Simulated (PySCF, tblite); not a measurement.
# C₃H₅N₃S: bond homolysis, EPR parameters

Wanted: bond homolysis, EPR parameters for C₃H₅N₃S (`CSc1cn[nH]n1`).

Computed with tblite 0.8.0 and PySCF 2.14.0 and routines of our own; the level stands in each step. Atoms count from 0.

## Step 1: The starting structure

12 atoms, charge 0, multiplicity 1; geometry from: start built from the parent or by distance geometry.

## Step 2: Relaxing the molecule with GFN2-xTB

Job settings and geometry (Å):

```
{"job": {"kind": "relax", "xc": "GFN2-xTB", "basis": "xTB"}, "charge": 0, "multiplicity": 1}
C     -2.173500     0.709900    -0.015700
S     -1.333900    -0.124800     1.303100
C      0.296200    -0.285200     0.669200
C      1.378400    -0.857900     1.279700
N      2.449600    -0.810200     0.513100
N      1.927900    -0.177400    -0.578100
N      0.640400     0.177000    -0.550000
H     -1.728600     1.702500    -0.201500
H     -3.222700     0.865100     0.281200
H     -2.187300     0.113800    -0.919700
H      1.446700    -1.340200     2.267000
H      2.509300     0.026100    -1.379800
```

On the command line:

```sh
> OMP_NUM_THREADS=1 python redox_run.py task.json out
```

This one command runs all jobs of the session in turn.

Output:

```text
step      E/eV     max force
  0    -569.82231    3.166
  1    -570.04164    1.566
  2    -570.06817    0.532
  3    -570.07311    0.164
  4    -570.07494    0.134
  5    -570.07672    0.070
  6    -570.07722    0.098
  7    -570.07775    0.065
  8    -570.07806    0.050
  9    -570.07843    0.047
 10    -570.07885    0.073
 11    -570.07937    0.088
 12    -570.07996    0.071
 13    -570.08062    0.083
 14    -570.08134    0.068
 15    -570.08207    0.080
 16    -570.08282    0.082
 17    -570.08355    0.081
 18    -570.08414    0.070
 19    -570.08449    0.044
 20    -570.08467    0.036
 21    -570.08478    0.038
 22    -570.08486    0.033
 23    -570.08492    0.021
 24    -570.08495    0.014
 25    -570.08497    0.014
 26    -570.08499    0.016
 27    -570.08501    0.010
 28    -570.08502    0.008
```

Hardware: 1 thread of Arm Neoverse N1, shared host.

The steps of the relaxation:

| step | energy from step 0 (eV) | largest force (eV/Å) |
| --- | --- | --- |
| 0 | 0.0000 | 3.1656 |
| 1 | -0.2193 | 1.5659 |
| 2 | -0.2459 | 0.5318 |
| 3 | -0.2508 | 0.1645 |
| 4 | -0.2526 | 0.1341 |
| 5 | -0.2544 | 0.0701 |
| 6 | -0.2549 | 0.0978 |
| 7 | -0.2554 | 0.0650 |
| 8 | -0.2558 | 0.0498 |
| 9 | -0.2561 | 0.0470 |
| 10 | -0.2565 | 0.0729 |
| 11 | -0.2571 | 0.0883 |
| 12 | -0.2577 | 0.0712 |
| 13 | -0.2583 | 0.0832 |
| 14 | -0.2590 | 0.0680 |
| 15 | -0.2598 | 0.0803 |
| 16 | -0.2605 | 0.0818 |
| 17 | -0.2612 | 0.0807 |
| 18 | -0.2618 | 0.0700 |
| 19 | -0.2622 | 0.0437 |
| 20 | -0.2624 | 0.0363 |
| 21 | -0.2625 | 0.0385 |
| 22 | -0.2626 | 0.0332 |
| 23 | -0.2626 | 0.0209 |
| 24 | -0.2626 | 0.0144 |
| 25 | -0.2627 | 0.0136 |
| 26 | -0.2627 | 0.0157 |
| 27 | -0.2627 | 0.0103 |
| 28 | -0.2627 | 0.0079 |

Close pairs (by a distance rule), those that changed most:

| bond | before (Å) | after (Å) | change (Å) |
| --- | --- | --- | --- |
| N4–N5 | 1.365 | 1.312 | -0.053 |
| C2–C3 | 1.368 | 1.411 | +0.043 |
| C0–S1 | 1.772 | 1.814 | +0.042 |
| C3–H10 | 1.101 | 1.068 | -0.033 |
| S1–C2 | 1.756 | 1.735 | -0.021 |
| C2–N6 | 1.349 | 1.329 | -0.020 |
| C0–H7 | 1.104 | 1.085 | -0.018 |
| C0–H8 | 1.101 | 1.085 | -0.016 |

The final coordinates are the input of the step that follows.

## Step 3: Infrared spectrum with GFN2-xTB

Job settings and geometry (Å):

```
{"job": {"kind": "ir", "xc": "GFN2-xTB", "basis": "xTB"}, "charge": 0, "multiplicity": 1}
C     -2.149968     0.718814    -0.039100
S     -1.353916    -0.136362     1.349188
C      0.247990    -0.288255     0.699831
C      1.379078    -0.877531     1.304354
N      2.386700    -0.773736     0.461343
N      1.887963    -0.159088    -0.585288
N      0.608594     0.156692    -0.498943
H     -1.645482     1.664481    -0.207859
H     -3.184684     0.878782     0.245115
H     -2.084958     0.093224    -0.923189
H      1.471921    -1.339239     2.262999
H      2.439157     0.060848    -1.399857
```

Output:

```text
mode    cm-1     km/mol
  1      70.5      2.40
  2     111.9      0.20
  3     162.4      2.51
  4     246.2      0.95
  5     320.7      2.08
  6     493.3      0.35
  7     541.2     25.52
  8     652.8     13.71
  9     671.7     41.52
 10     734.4      7.01
 11     818.5     10.11
 12     942.7     39.76
 13     952.5      1.11
 14     955.8      1.44
 15     982.5     37.35
 16    1063.3      5.53
 17    1133.6     95.55
 18    1162.0     27.12
 19    1313.5      0.22
 20    1345.8     11.59
 21    1352.0      1.10
 22    1366.7     68.38
 23    1431.6      5.71
 24    1438.4      7.39
 25    1486.2     15.62
 26    3044.0      1.48
 27    3049.1      3.75
 28    3064.8      3.40
 29    3215.2      4.99
 30    3457.4     43.01
ZPE 224.783  H(298)-E 245.640  G(298)-E 142.116 kJ/mol  S 347.22 J/(mol K)
```

The strongest bands and the atoms that carry them (share of the mass-weighted mode):

| cm⁻¹ | km/mol | atoms |
| --- | --- | --- |
| 541 | 25.5 | H11 46 %, N5 38 % |
| 672 | 41.5 | H11 37 %, N4 30 %, C3 18 % |
| 943 | 39.8 | N4 33 %, N5 18 %, C3 18 %, H10 12 % |
| 982 | 37.4 | N6 34 %, C3 25 %, C2 16 % |
| 1134 | 95.5 | N5 39 %, N6 29 %, N4 19 % |
| 1162 | 27.1 | H11 64 % |
| 1367 | 68.4 | C2 42 %, N4 17 %, N6 13 %, C3 13 % |
| 3457 | 43.0 | H11 94 % |

## Step 4: Optimising the geometry at PBE0-D3(BJ)/def2-SVP

Settings changed since step 3:

```diff
@@ -1,2 +1,2 @@
-{"job": {"kind": "ir", "xc": "GFN2-xTB", "basis": "xTB"}, "charge": 0, "multiplicity": 1}
+{"job": {"xc": "PBE0", "basis": "def2-SVP", "d3": "d3bj", "grid": 1, "kind": "geom"}, "charge": 0, "multiplicity": 1}
 C     -2.149968     0.718814    -0.039100
```

Output:

```text
step   0  E = -678.95837502  max force = 0.015698
step   1  E = -678.95956211  max force = 0.005551
step   2  E = -678.95959983  max force = 0.000677
step   3  E = -678.95960085  max force = 0.000149
optimisation converged
```

Wall time 40 s (1 thread of Arm Neoverse N1, shared host); peak memory 0.53 GiB.

Relaxation path:

| step | energy from step 0 (eV) | largest force component (eV/Å) |
| --- | --- | --- |
| 0 | 0.0000 | 0.8072 |
| 1 | -0.0323 | 0.2854 |
| 2 | -0.0333 | 0.0348 |
| 3 | -0.0334 | 0.0077 |

Close pairs (by a distance rule), those that changed most:

| bond | before (Å) | after (Å) | change (Å) |
| --- | --- | --- | --- |
| C3–H10 | 1.068 | 1.087 | +0.019 |
| C0–H7 | 1.085 | 1.098 | +0.013 |
| C0–H9 | 1.085 | 1.098 | +0.013 |
| C0–H8 | 1.085 | 1.098 | +0.013 |
| C0–S1 | 1.814 | 1.803 | -0.012 |
| S1–C2 | 1.735 | 1.745 | +0.010 |
| C3–N4 | 1.318 | 1.326 | +0.009 |
| N5–H11 | 1.008 | 1.013 | +0.005 |

The end geometry stands in the next job.

| at the end point | value |
| --- | --- |
| point group (found at 0.08 Å tolerance) | Cs |
| rotational constants (GHz, main isotopes) | 6.126, 1.574, 1.262 |
| dipole moment (D) | 1.54 |

## Step 5: Single point (C3H5N3S): PBE0-D3(BJ)/def2-TZVP

Geometry: PBE0-D3(BJ)/def2-SVP.

Job settings and geometry (Å):

```
{"job": {"kind": "sp", "xc": "PBE0", "basis": "def2-TZVP", "d3": "d3bj", "grid": 2}, "charge": 0, "multiplicity": 1}
C     -2.165091     0.696938    -0.042826
S     -1.356762    -0.135036     1.336976
C      0.258172    -0.277614     0.692283
C      1.390740    -0.857933     1.312262
N      2.414132    -0.757793     0.474390
N      1.904613    -0.154971    -0.569700
N      0.624552     0.160495    -0.508664
H     -1.695301     1.669707    -0.240730
H     -3.210714     0.842381     0.259355
H     -2.120961     0.080655    -0.950741
H      1.491740    -1.322569     2.289900
H      2.462775     0.060687    -1.386649
```

Output:

```text
coarse grid: 11168 points
cycle   1  E = -679.3824810277  dE =  1.299e+00  |g| = 4.103e-01  |ddm| = 2.908e+00
cycle   2  E = -679.3419715135  dE =  4.051e-02  |g| = 6.206e-01  |ddm| = 7.754e-01
cycle   3  E = -679.4198322146  dE = -7.786e-02  |g| = 9.624e-02  |ddm| = 4.037e-01
cycle   4  E = -679.4209924255  dE = -1.160e-03  |g| = 6.167e-02  |ddm| = 1.050e-01
cycle   5  E = -679.4218228343  dE = -8.304e-04  |g| = 1.157e-02  |ddm| = 4.590e-02
cycle   6  E = -679.4218509601  dE = -2.813e-05  |g| = 3.724e-03  |ddm| = 1.158e-02
cycle   7  E = -679.4218531962  dE = -2.236e-06  |g| = 2.010e-03  |ddm| = 3.755e-03
final grid: 105208 points
cycle   8  E = -679.4094581509  dE = -4.543e-05  |g| = 1.039e-02  |ddm| = 5.410e-02
cycle   9  E = -679.4094339234  dE =  2.423e-05  |g| = 1.427e-02  |ddm| = 1.944e-02
cycle  10  E = -679.4094791568  dE = -4.523e-05  |g| = 2.740e-03  |ddm| = 1.200e-02
cycle  11  E = -679.4094808000  dE = -1.643e-06  |g| = 5.453e-04  |ddm| = 2.076e-03
cycle  12  E = -679.4094808698  dE = -6.987e-08  |g| = 9.788e-05  |ddm| = 4.531e-04
cycle  13  E = -679.4094808712  dE = -1.395e-09  |g| = 6.895e-05  |ddm| = 1.183e-04
converged SCF energy = -679.4094808712
```

Wall time 26 s (1 thread of Arm Neoverse N1, shared host); peak memory 0.74 GiB.

## Step 6: Relaxing the molecule with GFN2-xTB

This step treats C₃H₄N₃S radical, labelled `CSC1=N[N]N=C1` (the label fixes atoms and charge, not where charge and spin sit).

Job settings and geometry (Å):

```
{"job": {"kind": "relax", "xc": "GFN2-xTB", "basis": "xTB"}, "charge": 0, "multiplicity": 2}
C     -2.148800     0.690800    -0.048100
S     -1.367500    -0.126400     1.314000
C      0.275600    -0.285200     0.695500
C      1.388200    -0.843300     1.291700
N      2.410900    -0.761600     0.485700
N      1.893600    -0.156700    -0.578500
N      0.625000     0.166300    -0.519700
H     -1.683900     1.678700    -0.235700
H     -3.201700     0.835500     0.258100
H     -2.130300     0.078000    -0.945400
H      1.484800    -1.326500     2.283000
```

Output:

```text
step      E/eV     max force
  0    -554.13606    3.529
  1    -554.33769    1.553
  2    -554.36821    0.439
  3    -554.37292    0.160
  4    -554.37439    0.092
  5    -554.37541    0.076
  6    -554.37601    0.069
  7    -554.37661    0.086
  8    -554.37765    0.108
  9    -554.37905    0.156
 10    -554.38052    0.145
 11    -554.38404    0.148
 12    -554.38472    0.132
 13    -554.38616    0.109
 14    -554.38861    0.117
 15    -554.38950    0.090
 16    -554.39150    0.122
 17    -554.39424    0.153
 18    -554.39857    0.169
 19    -554.40264    0.183
 20    -554.40586    0.170
 21    -554.40881    0.153
 22    -554.41284    0.146
 23    -554.41674    0.140
 24    -554.41884    0.106
 25    -554.41980    0.087
 26    -554.42057    0.078
 27    -554.42165    0.100
 28    -554.42315    0.100
 29    -554.42468    0.092
 30    -554.42571    0.080
 31    -554.42666    0.073
 32    -554.42801    0.106
 33    -554.42959    0.107
 34    -554.43103    0.102
 35    -554.43193    0.079
 36    -554.43257    0.076
 37    -554.43313    0.077
 38    -554.43384    0.075
 39    -554.43437    0.066
 40    -554.43482    0.063
 41    -554.43523    0.059
 42    -554.43573    0.061
 43    -554.43628    0.066
 44    -554.43672    0.056
 45    -554.43697    0.042
 46    -554.43712    0.028
 47    -554.43721    0.022
 48    -554.43729    0.019
 49    -554.43735    0.022
 50    -554.43742    0.024
 51    -554.43751    0.030
 52    -554.43766    0.037
 53    -554.43785    0.038
 54    -554.43802    0.033
 55    -554.43815    0.029
 56    -554.43826    0.025
 57    -554.43837    0.031
 58    -554.43849    0.036
 59    -554.43864    0.040
 60    -554.43886    0.040
 61    -554.43924    0.057
 62    -554.43984    0.073
 63    -554.44061    0.074
 64    -554.44132    0.080
 65    -554.44183    0.091
 66    -554.44230    0.076
 67    -554.44308    0.090
 68    -554.44424    0.111
 69    -554.44546    0.062
 70    -554.44578    0.082
 71    -554.44598    0.039
 72    -554.44613    0.033
 73    -554.44650    0.031
 74    -554.44667    0.024
 75    -554.44675    0.018
 76    -554.44679    0.020
 77    -554.44683    0.025
 78    -554.44688    0.023
 79    -554.44694    0.007
```

Step by step: (not every step is listed)

| step | energy from step 0 (eV) | largest force (eV/Å) |
| --- | --- | --- |
| 0 | 0.0000 | 3.5287 |
| 1 | -0.2016 | 1.5526 |
| 2 | -0.2321 | 0.4393 |
| 3 | -0.2369 | 0.1595 |
| 4 | -0.2383 | 0.0920 |
| 5 | -0.2393 | 0.0762 |
| 6 | -0.2399 | 0.0691 |
| 7 | -0.2405 | 0.0864 |
| 8 | -0.2416 | 0.1083 |
| 14 | -0.2525 | 0.1169 |
| 20 | -0.2698 | 0.1701 |
| 26 | -0.2845 | 0.0781 |
| 32 | -0.2919 | 0.1064 |
| 38 | -0.2978 | 0.0754 |
| 44 | -0.3007 | 0.0558 |
| 50 | -0.3014 | 0.0236 |
| 56 | -0.3022 | 0.0253 |
| 62 | -0.3038 | 0.0734 |
| 68 | -0.3082 | 0.1113 |
| 74 | -0.3106 | 0.0239 |
| 75 | -0.3107 | 0.0184 |
| 76 | -0.3107 | 0.0198 |
| 77 | -0.3108 | 0.0254 |
| 78 | -0.3108 | 0.0233 |
| 79 | -0.3109 | 0.0073 |

Close pairs (by a distance rule), those that changed most:

| bond | before (Å) | after (Å) | change (Å) |
| --- | --- | --- | --- |
| S1–C2 | 1.763 | 1.716 | -0.047 |
| C0–S1 | 1.770 | 1.814 | +0.044 |
| C2–C3 | 1.380 | 1.419 | +0.039 |
| C3–H10 | 1.107 | 1.069 | -0.038 |
| N4–N5 | 1.329 | 1.295 | -0.034 |
| N5–N6 | 1.310 | 1.278 | -0.033 |
| C0–H7 | 1.108 | 1.086 | -0.022 |
| C0–H8 | 1.106 | 1.085 | -0.021 |

The final coordinates are the input of the step that follows.

## Step 7: Infrared spectrum with GFN2-xTB

Job settings and geometry (Å):

```
{"job": {"kind": "ir", "xc": "GFN2-xTB", "basis": "xTB"}, "charge": 0, "multiplicity": 2}
C     -2.123886     0.778595     0.015447
S     -1.425196    -0.416833     1.187837
C      0.194948    -0.456717     0.622842
C      1.393489    -0.711809     1.338296
N      2.365870    -0.623309     0.446534
N      1.811425    -0.462276    -0.713058
N      0.547688    -0.279052    -0.671767
H     -1.811346     1.778985     0.300048
H     -3.203824     0.689532     0.065456
H     -1.750217     0.532260    -0.974000
H      1.547018    -0.879775     2.382943
```

Output:

```text
mode    cm-1     km/mol
  1      74.1      5.39
  2     101.2      0.76
  3     157.8      4.27
  4     229.9      3.51
  5     323.2      0.38
  6     499.4      3.55
  7     614.2      5.69
  8     670.7      5.63
  9     726.9     19.10
 10     786.7      7.19
 11     910.6     73.64
 12     930.8     13.14
 13     955.1      5.69
 14     995.4     67.75
 15    1047.3     11.09
 16    1121.8    365.88
 17    1194.5     55.86
 18    1303.5      5.66
 19    1313.9     11.02
 20    1341.7    105.96
 21    1383.8     74.41
 22    1415.8      8.65
 23    1429.0      5.44
 24    3036.9      1.42
 25    3045.5      2.15
 26    3068.5      1.07
 27    3196.2      8.77
ZPE 190.652  H(298)-E 211.190  G(298)-E 106.380 kJ/mol  S 351.54 J/(mol K)
```

Hardware: 1 thread of Arm Neoverse N1, shared host.

Which atoms move in the most intense modes:

| cm⁻¹ | km/mol | atoms |
| --- | --- | --- |
| 727 | 19.1 | C0 58 %, S1 32 % |
| 911 | 73.6 | N4 32 %, C3 22 %, N5 19 %, H10 13 % |
| 931 | 13.1 | H7 47 %, H9 30 %, C0 13 % |
| 995 | 67.8 | N6 40 %, C3 21 %, C2 17 %, N5 15 % |
| 1122 | 365.9 | N4 38 %, N5 34 %, C2 13 %, C3 11 % |
| 1194 | 55.9 | N6 38 %, C2 36 %, N5 15 % |
| 1342 | 106.0 | N5 34 %, N6 34 %, C2 20 % |
| 1384 | 74.4 | C3 48 %, N4 32 % |

## Step 8: Geometry optimisation at PBE0-D3(BJ)/def2-SVP

This step treats C₃H₄N₃S radical, labelled `CSC1=N[N]N=C1` (the label fixes atoms and charge, not where charge and spin sit).

Settings changed since step 7:

```diff
@@ -1,2 +1,2 @@
-{"job": {"kind": "ir", "xc": "GFN2-xTB", "basis": "xTB"}, "charge": 0, "multiplicity": 2}
+{"job": {"xc": "PBE0", "basis": "def2-SVP", "d3": "d3bj", "grid": 1, "kind": "geom"}, "charge": 0, "multiplicity": 2}
 C     -2.123886     0.778595     0.015447
```

Output:

```text
step   0  E = -678.27975747  max force = 0.033147
step   1  E = -678.28443416  max force = 0.009524
step   2  E = -678.28566705  max force = 0.006821
step   3  E = -678.28625342  max force = 0.002326
step   4  E = -678.28632554  max force = 0.000853
step   5  E = -678.28634591  max force = 0.000821
step   6  E = -678.28638251  max force = 0.001277
step   7  E = -678.28642609  max force = 0.003146
step   8  E = -678.28650849  max force = 0.001484
step   9  E = -678.28652683  max force = 0.000533
step  10  E = -678.28653316  max force = 0.000900
step  11  E = -678.28653565  max force = 0.000681
step  12  E = -678.28652819  max force = 0.001406
step  13  E = -678.28652807  max force = 0.001224
step  14  E = -678.28653270  max force = 0.000609
step  15  E = -678.28653363  max force = 0.000146
step  16  E = -678.28653349  max force = 0.000077
optimisation converged
```

Wall time 4.6 min (1 thread of Arm Neoverse N1, shared host); peak memory 0.53 GiB.

Relaxation path:

| step | energy from step 0 (eV) | largest force component (eV/Å) |
| --- | --- | --- |
| 0 | 0.0000 | 1.7045 |
| 1 | -0.1273 | 0.4897 |
| 2 | -0.1608 | 0.3508 |
| 3 | -0.1768 | 0.1196 |
| 4 | -0.1787 | 0.0439 |
| 5 | -0.1793 | 0.0422 |
| 6 | -0.1803 | 0.0657 |
| 7 | -0.1815 | 0.1618 |
| 8 | -0.1837 | 0.0763 |
| 9 | -0.1842 | 0.0274 |
| 10 | -0.1844 | 0.0463 |
| 11 | -0.1844 | 0.0350 |
| 12 | -0.1842 | 0.0723 |
| 13 | -0.1842 | 0.0629 |
| 14 | -0.1844 | 0.0313 |
| 15 | -0.1844 | 0.0075 |
| 16 | -0.1844 | 0.0040 |

Close pairs (by a distance rule), those that changed most:

| bond | before (Å) | after (Å) | change (Å) |
| --- | --- | --- | --- |
| N4–N5 | 1.295 | 1.381 | +0.086 |
| S1–C2 | 1.716 | 1.692 | -0.025 |
| C2–C3 | 1.419 | 1.443 | +0.025 |
| C3–N4 | 1.322 | 1.301 | -0.021 |
| C3–H10 | 1.069 | 1.090 | +0.021 |
| N5–N6 | 1.278 | 1.294 | +0.017 |
| C0–H8 | 1.085 | 1.097 | +0.013 |
| C0–H9 | 1.086 | 1.097 | +0.011 |

The next job starts from the end point, and lists it.

| at the end point | value |
| --- | --- |
| point group (found at 0.08 Å tolerance) | Cs |
| rotational constants (GHz, main isotopes) | 6.180, 1.630, 1.300 |
| dipole moment (D) | 5.89 |
| ⟨S²⟩ | 0.763 |

[end of part 1 of 4]
